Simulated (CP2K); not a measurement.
# CdH2S2 (SMILES [SH][Cd][SH]), step by step

We compute a structure relaxation (PM6), then vibrational wavenumbers of CdH2S2. 

Program for the calculation: CP2K 2026.2.

3 further runs of the same task are left out: 3 set aside as unsound or not needed.

## Step 1: The system as given

CdH2S2 has 5 atoms, charge 0, and is taken as a singlet. SMILES: `[SH][Cd][SH]`. All atoms were displaced at random from a relaxed shape. The run starts from this shape.

Bond lengths: S1–Cd2 2.331 Å, Cd2–S3 2.325 Å, S1–H4 1.470 Å, S3–H5 1.323 Å. Angles: S1–Cd2–S3 179.9°, Cd2–S1–H4 93.2°, Cd2–S3–H5 96.7°.

## Step 2: A geometry optimisation at PM6 (run 1)

The input, mol.inp:

```
&GLOBAL
  PROJECT_NAME mol
  RUN_TYPE GEO_OPT
  PRINT_LEVEL LOW
&END GLOBAL

&FORCE_EVAL
  METHOD Quickstep
  &DFT
    &QS
      METHOD PM6
      EPS_DEFAULT 1.0E-10
      &SE
        &COULOMB
          CUTOFF [angstrom] 50
          RC_RANGE [angstrom] 0
        &END COULOMB
        &EXCHANGE
          CUTOFF [angstrom] 50
          RC_RANGE [angstrom] 0
        &END EXCHANGE
      &END SE
    &END QS
    &POISSON
      PERIODIC NONE
      POISSON_SOLVER ANALYTIC
    &END POISSON
    &SCF
      SCF_GUESS ATOMIC
      EPS_SCF 1.0E-07
      MAX_SCF 100
      &DIAGONALIZATION
        ALGORITHM STANDARD
      &END DIAGONALIZATION
      &MIXING
        METHOD DIRECT_P_MIXING
        ALPHA 0.4
      &END MIXING
    &END SCF
    &PRINT
      &MOMENTS
        PERIODIC F
        REFERENCE COM
        MAX_MOMENT 1
      &END MOMENTS
      &MULLIKEN OFF
      &END MULLIKEN
      &HIRSHFELD OFF
      &END HIRSHFELD
    &END PRINT
  &END DFT
  &SUBSYS
    &CELL
      ABC 19.2 19.3 20
      PERIODIC NONE
    &END CELL
    &COORD
      S     -0.923242    -1.841114    -1.239170
      Cd    -0.160159    -0.241209     0.274221
      S      0.600806     1.352822     1.786461
      H     -1.408937    -0.830052    -2.189027
      H      1.822985     1.462423     1.292244
    &END COORD
    &TOPOLOGY
      &CENTER_COORDINATES
      &END CENTER_COORDINATES
    &END TOPOLOGY
  &END SUBSYS
&END FORCE_EVAL

&MOTION
  &GEO_OPT
    OPTIMIZER LBFGS
    MAX_ITER 100
    MAX_FORCE 1.0E-04
    RMS_FORCE 6.7E-05
  &END GEO_OPT
  &PRINT
    &TRAJECTORY
      &EACH
        GEO_OPT 1
      &END EACH
    &END TRAJECTORY
    &FORCES ON
      &EACH
        GEO_OPT 1
      &END EACH
    &END FORCES
    &RESTART OFF
    &END RESTART
    &RESTART_HISTORY OFF
    &END RESTART_HISTORY
  &END PRINT
&END MOTION
```

Run with:

```sh
$ OMP_NUM_THREADS=1 cp2k.psmp mol.inp > mol.out
```

Standard output:

```text
CP2K| version string:                                       CP2K version 2026.2
 CP2K| Input file name                                                   mol.inp

 GLOBAL| Basis set file name                                           BASIS_SET
 GLOBAL| Potential file name                                           POTENTIAL
 GLOBAL| Coordinate file name                                      __STD_INPUT__
 GLOBAL| Method name                                                        CP2K
 GLOBAL| Project name                                                        mol
 GLOBAL| Run type                                                        GEO_OPT
 GLOBAL| FFT library                                                       FFTW3
 GLOBAL| Diagonalization library                                       ScaLAPACK
 GLOBAL| Global print level                                                  LOW
 GLOBAL| Total number of message passing processes                             1
 GLOBAL| Number of threads for this process                                    1
 GLOBAL| CPU model name                          AMD EPYC 7R43 64-Core Processor

 GENERATE|  Preliminary Number of Bonds generated:                             0
 GENERATE|  Achieved consistency in connectivity generation.

                                   2008 - 2015

 SEMIEMPIRICAL|                             Coulomb Integral cutoff/taper values
 SEMIEMPIRICAL| Cutoff [a.u.]                                             94.486
 SEMIEMPIRICAL| Taper  [a.u.]                                             94.486
 SEMIEMPIRICAL| Range  [a.u.]                                              0.000

 SEMIEMPIRICAL|                            Exchange Integral cutoff/taper values
 SEMIEMPIRICAL| Cutoff [a.u.]                                             94.486
 SEMIEMPIRICAL| Taper  [a.u.]                                             94.486
 SEMIEMPIRICAL| Range  [a.u.]                                              0.000

 TOTAL NUMBERS AND MAXIMUM NUMBERS

  Total number of            - Atomic kinds:                                   3
                             - Atoms:                                          5
                             - Shell sets:                                    10
                             - Shells:                                        10
                             - Primitive Cartesian functions:                 60
                             - Cartesian basis functions:                     26
                             - Spherical basis functions:                     24

  Maximum angular momentum of the orbital basis functions:                     2

 SCF PARAMETERS         Density guess:                                    ATOMIC
                        --------------------------------------------------------
                        max_scf:                                             100
                        max_scf_history:                                       0
                        max_diis:                                              4
                        --------------------------------------------------------
                        eps_scf:                                        1.00E-07
                        eps_scf_history:                                0.00E+00
                        eps_diis:                                       1.00E-01
                        eps_eigval:                                     1.00E-05
                        --------------------------------------------------------
                        level_shift [a.u.]:                             0.000000
                        --------------------------------------------------------
                        Mixing method:                           DIRECT_P_MIXING
                        --------------------------------------------------------
                        No outer SCF

 *******************************************************************************
 ***                     STARTING GEOMETRY OPTIMIZATION                      ***
 ***                                 L-BFGS                                  ***
 *******************************************************************************

 L-BFGS| RUNNING THE L-BFGS-B CODE
 L-BFGS| Machine precision = 2.220D-16

 L-BFGS| N =           15    M =            5
 L-BFGS| This problem is unconstrained.

 L-BFGS| At X0         0 variables are exactly at the bounds

 --------------------------
 OPTIMIZATION STEP:      1
 --------------------------

 Extrapolation method: initial_guess

 Number of electrons:                                                         16
 Number of occupied orbitals:                                                  8
 Number of molecular orbitals:                                                 8

 Number of orbital functions:                                                 24
 Number of independent orbital functions:                                     24

 SCF WAVEFUNCTION OPTIMIZATION

[... 48 lines left out ...]
 SE_DIPOLE| Derivative [a.u.]       0.00000000       0.00000000       0.00000000
[... 60 lines left out ...]
 SE_DIPOLE| Derivative [a.u.]       0.00000000       0.00000000       0.00000000
[... 66 lines left out ...]
 SE_DIPOLE| Derivative [a.u.]       0.00000000       0.00000000       0.00000000
[... 26 lines left out ...]
 OPT| Convergence limit for RMS gradient                            0.0000670000
[... 70 lines left out ...]
 SE_DIPOLE| Moment [Debye]         -0.58325352      -0.54058254       0.81949850
[... 24 lines left out ...]
 OPT| Maximum gradient is converged                                           NO
[... 62 lines left out ...]
 SE_DIPOLE| Moment [a.u.]          -0.22580437      -0.21216736       0.32237703
[... 24 lines left out ...]
 OPT| Convergence limit for maximum gradient                        0.0001000000
[... 61 lines left out ...]
 SE_DIPOLE| Dipole type                                             non-periodic
[... 22 lines left out ...]
 OPT| RMS step size is converged                                              NO
[... 60 lines left out ...]
  Heat of formation [kcal/mol]:                                 2.37432600748621
[... 52 lines left out ...]
  Heat of formation [kcal/mol]:                                 2.34366901943782
[... 23 lines left out ...]
 OPT| Convergence limit for RMS step size                           0.0015000000
[... 69 lines left out ...]
  Total energy [eV]:                                         -399.92890976187311
[... 23 lines left out ...]
 OPT| Maximum step size is converged                                          NO
[... 55 lines left out ...]
  *** SCF run converged in    22 steps ***
[... 29 lines left out ...]
 OPT| Convergence limit for maximum step size                       0.0030000000
[... 31 lines left out ...]
  Step     Update method      Time    Convergence         Total energy    Change
[... 61 lines left out ...]
 OPT| Total energy [hartree]                                      -14.6971266985
[... 18 lines left out ...]
 OPT| RMS gradient is converged                                               NO
[... 75 lines left out ...]
 SE_DIPOLE| Derivative [a.u.]       0.00000000       0.00000000       0.00000000
[... 26 lines left out ...]
 OPT| Convergence limit for RMS gradient                            0.0000670000
[... 65 lines left out ...]
 SE_DIPOLE| Moment [Debye]         -0.51202227      -0.55490089       0.79861685
[... 52 lines left out ...]
 SE_DIPOLE| Moment [Debye]         -0.52613918      -0.54587979       0.79819710
[... 24 lines left out ...]
 OPT| Maximum gradient is converged                                           NO
[... 64 lines left out ...]
 SE_DIPOLE| Moment [a.u.]          -0.19456375      -0.21992869       0.31611036
[... 24 lines left out ...]
 OPT| Convergence limit for maximum gradient                        0.0001000000
[... 61 lines left out ...]
 SE_DIPOLE| Dipole type                                             non-periodic
[... 22 lines left out ...]
 OPT| RMS step size is converged                                             YES
[... 59 lines left out ...]
  Heat of formation [kcal/mol]:                                 2.32874858045657
[... 23 lines left out ...]
 OPT| Convergence limit for RMS step size                           0.0015000000
[... 55 lines left out ...]
  Total energy [eV]:                                         -399.92945148821428
[... 23 lines left out ...]
 OPT| Maximum step size is converged                                          NO
[... 51 lines left out ...]
  *** SCF run converged in    18 steps ***
[... 29 lines left out ...]
 OPT| Convergence limit for maximum step size                       0.0030000000
[... 31 lines left out ...]
  Step     Update method      Time    Convergence         Total energy    Change
[... 49 lines left out ...]
 OPT| Total energy [hartree]                                      -14.6971385072
[... 18 lines left out ...]
 OPT| RMS gradient is converged                                              YES
[... 64 lines left out ...]
 SE_DIPOLE| Derivative [a.u.]       0.00000000       0.00000000       0.00000000
[... 7 lines left out ...]
 OPT| Optimization method                                                  LBFGS
 OPT| Total energy [hartree]                                      -14.6971386223
 OPT| Effective energy change [hartree]                            -0.0000001151
 OPT| Decrease in energy                                                     YES
 OPT| Used time [s]                                                        0.063
 OPT|
 OPT| Maximum step size                                             0.0004162186
 OPT| Convergence limit for maximum step size                       0.0030000000
 OPT| Maximum step size is converged                                         YES
 OPT|
 OPT| RMS step size                                                 0.0002280304
 OPT| Convergence limit for RMS step size                           0.0015000000
 OPT| RMS step size is converged                                             YES
 OPT|
 OPT| Maximum gradient                                              0.0000855167
 OPT| Convergence limit for maximum gradient                        0.0001000000
 OPT| Maximum gradient is converged                                          YES
 OPT|
 OPT| RMS gradient                                                  0.0000363331
 OPT| Convergence limit for RMS gradient                            0.0000670000
 OPT| RMS gradient is converged                                              YES
 OPT| **************************************************************************
 OPT| Estimated peak process memory after this step [MiB]                    189

 *******************************************************************************
 ***                    GEOMETRY OPTIMIZATION COMPLETED                      ***
 *******************************************************************************

 write_final_structure: Optimization converged, writing XYZ file gladly:
  mol-FINAL-1_17.xyz

 write_final_structure: Optimization converged, writing CIF file gladly:
  mol-FINAL-1_17.cif

 write_final_structure: Done!

                    Reevaluating energy at the minimum

 Extrapolation method: ASPC

 Number of electrons:                                                         16
 Number of occupied orbitals:                                                  8
 Number of molecular orbitals:                                                 8

 Number of orbital functions:                                                 24
 Number of independent orbital functions:                                     24

 SCF WAVEFUNCTION OPTIMIZATION

  Step     Update method      Time    Convergence         Total energy    Change
  ------------------------------------------------------------------------------
     1 P_Mix/Diag. 0.40E+00    0.0     0.00064501       -14.6971372224 -1.47E+01
     2 P_Mix/Diag. 0.40E+00    0.0     0.00052562       -14.6971375691 -3.47E-07
     3 DIIS/Diag.  0.54E-04    0.0     0.00087720       -14.6971378467 -2.78E-07
     4 DIIS/Diag.  0.20E-04    0.0     0.00004493       -14.6971386066 -7.60E-07
     5 DIIS/Diag.  0.29E-04    0.0     0.00003357       -14.6971385917  1.48E-08
     6 DIIS/Diag.  0.23E-04    0.0     0.00017672       -14.6971386017 -9.94E-09
     7 DIIS/Diag.  0.71E-05    0.0     0.00002811       -14.6971386216 -2.00E-08
     8 DIIS/Diag.  0.52E-05    0.0     0.00005647       -14.6971386219 -3.22E-10
     9 DIIS/Diag.  0.16E-05    0.0     0.00001507       -14.6971386223 -3.48E-10
    10 DIIS/Diag.  0.73E-06    0.0     0.00000589       -14.6971386223 -3.94E-11
    11 DIIS/Diag.  0.46E-06    0.0     0.00000300       -14.6971386223 -9.00E-12
    12 DIIS/Diag.  0.26E-06    0.0     0.00000159       -14.6971386223 -3.19E-12
    13 DIIS/Diag.  0.21E-06    0.0     0.00000133       -14.6971386223 -7.21E-13
    14 DIIS/Diag.  0.15E-06    0.0     0.00000213       -14.6971386223 -7.64E-13
    15 DIIS/Diag.  0.20E-06    0.0     0.00000081       -14.6971386223  5.90E-13
    16 DIIS/Diag.  0.17E-06    0.0     0.00000034       -14.6971386223 -4.33E-13
    17 DIIS/Diag.  0.15E-06    0.0     0.00000017       -14.6971386223 -1.78E-13
    18 DIIS/Diag.  0.14E-06    0.0     0.00000019       -14.6971386223 -9.95E-14
    19 DIIS/Diag.  0.13E-06    0.0     0.00000023       -14.6971386223 -8.88E-15
    20 DIIS/Diag.  0.12E-06    0.0     0.00000013       -14.6971386223 -1.01E-13
    21 DIIS/Diag.  0.11E-06    0.0     0.00000010       -14.6971386223 -4.97E-14
    22 DIIS/Diag.  0.10E-06    0.0     0.00000009       -14.6971386223 -3.91E-14

  *** SCF run converged in    22 steps ***

  Core-core repulsion energy [eV]:                            375.29480512081631
  Core Hamiltonian energy [eV]:                              -617.86760436325426
  Two-electron integral energy [eV]:                         -314.71336280646346
  Electronic energy [eV]:                                    -775.22428576648599

  Total energy [eV]:                                         -399.92948064566968

  Atomic reference energy [eV]:                               400.03040912034561
  Heat of formation [kcal/mol]:                                 2.32746610226971

 SE_DIPOLE| Dipole type                                             non-periodic
 SE_DIPOLE| Moment [a.u.]          -0.17730441      -0.23974857       0.33345712
 SE_DIPOLE| Moment [Debye]         -0.45066283      -0.60938001       0.84756337
 SE_DIPOLE| Derivative [a.u.]       0.00000000       0.00000000       0.00000000

 ENERGY| Total FORCE_EVAL ( QS ) energy [hartree]            -14.697138622345769

 MEMORY| Estimated peak process memory [MiB]                                 189

 -------------------------------------------------------------------------------
 -                                                                             -
 -                                T I M I N G                                  -
 -                                                                             -
 -------------------------------------------------------------------------------
 SUBROUTINE                       CALLS  ASD         SELF TIME        TOTAL TIME
                                MAXIMUM       AVERAGE  MAXIMUM  AVERAGE  MAXIMUM
 CP2K                                 1  1.0    0.005    0.005    1.268    1.268
 cp_geo_opt                           1  2.0    0.000    0.000    1.255    1.255
 geoopt_lbfgs                         1  3.0    0.001    0.001    1.255    1.255
 cp_eval_at                          22  5.0    0.004    0.004    1.244    1.244
 cp_opt_gopt_step                    17  4.0    0.004    0.004    1.205    1.205
 qs_forces                           21  6.0    0.002    0.002    1.191    1.191
 qs_energies                         22  6.9    0.001    0.001    1.183    1.183
 scf_env_do_scf                      22  7.9    0.001    0.001    1.120    1.120
 scf_env_do_scf_inner_loop          567  8.9    0.029    0.029    1.118    1.118
 qs_scf_new_mos                     567  9.9    0.006    0.006    0.791    0.791
 calculate_dm_sparse                588 10.9    0.002    0.002    0.409    0.409
 cp_dbcsr_plus_fm_fm_t              588 11.9    0.006    0.006    0.406    0.406
 dbcsr_multiply_generic             588 12.9    0.022    0.022    0.327    0.327
 rebuild_ks_matrix                  588 10.8    0.001    0.001    0.265    0.265
 build_se_fock_matrix               588 11.8    0.007    0.007    0.264    0.264
 -------------------------------------------------------------------------------

 -------------------------------------------------------------------------------
```

Run time: 2.6 s. Hardware: 1 thread of AMD EPYC 7R43 (Zen 3), shared host; peak memory 0.18 GiB.

Steps, from the record of the run:

```
step  energy from the first frame kept (eV)  largest force (eV/Å)
   1                                 0.0000                0.5552
   2                                -0.0112                0.2993
   3                                -0.0154                0.2608
   4                                -0.0227                0.2661
   5                                -0.0243                0.0453
   6                                -0.0244                0.0267
   7                                -0.0245                0.0268
   8                                -0.0247                0.0283
   9                                -0.0248                0.0198
  10                                -0.0248                0.0266
  11                                -0.0249                0.0300
  12                                -0.0249                0.0130
  13                                -0.0249                0.0077
  14                                -0.0250                0.0110
  15                                -0.0250                0.0246
  16                                -0.0250                0.0066
  17                                -0.0250                0.0047
  18                                -0.0250                0.0047
```

After the run. Bond lengths: S1–Cd2 2.394 Å, Cd2–S3 2.394 Å, S1–H4 1.355 Å, S3–H5 1.355 Å. Angles: S1–Cd2–S3 179.7°, Cd2–S1–H4 93.0°, Cd2–S3–H5 93.1°.

(Part 1 of 2 ends here.)
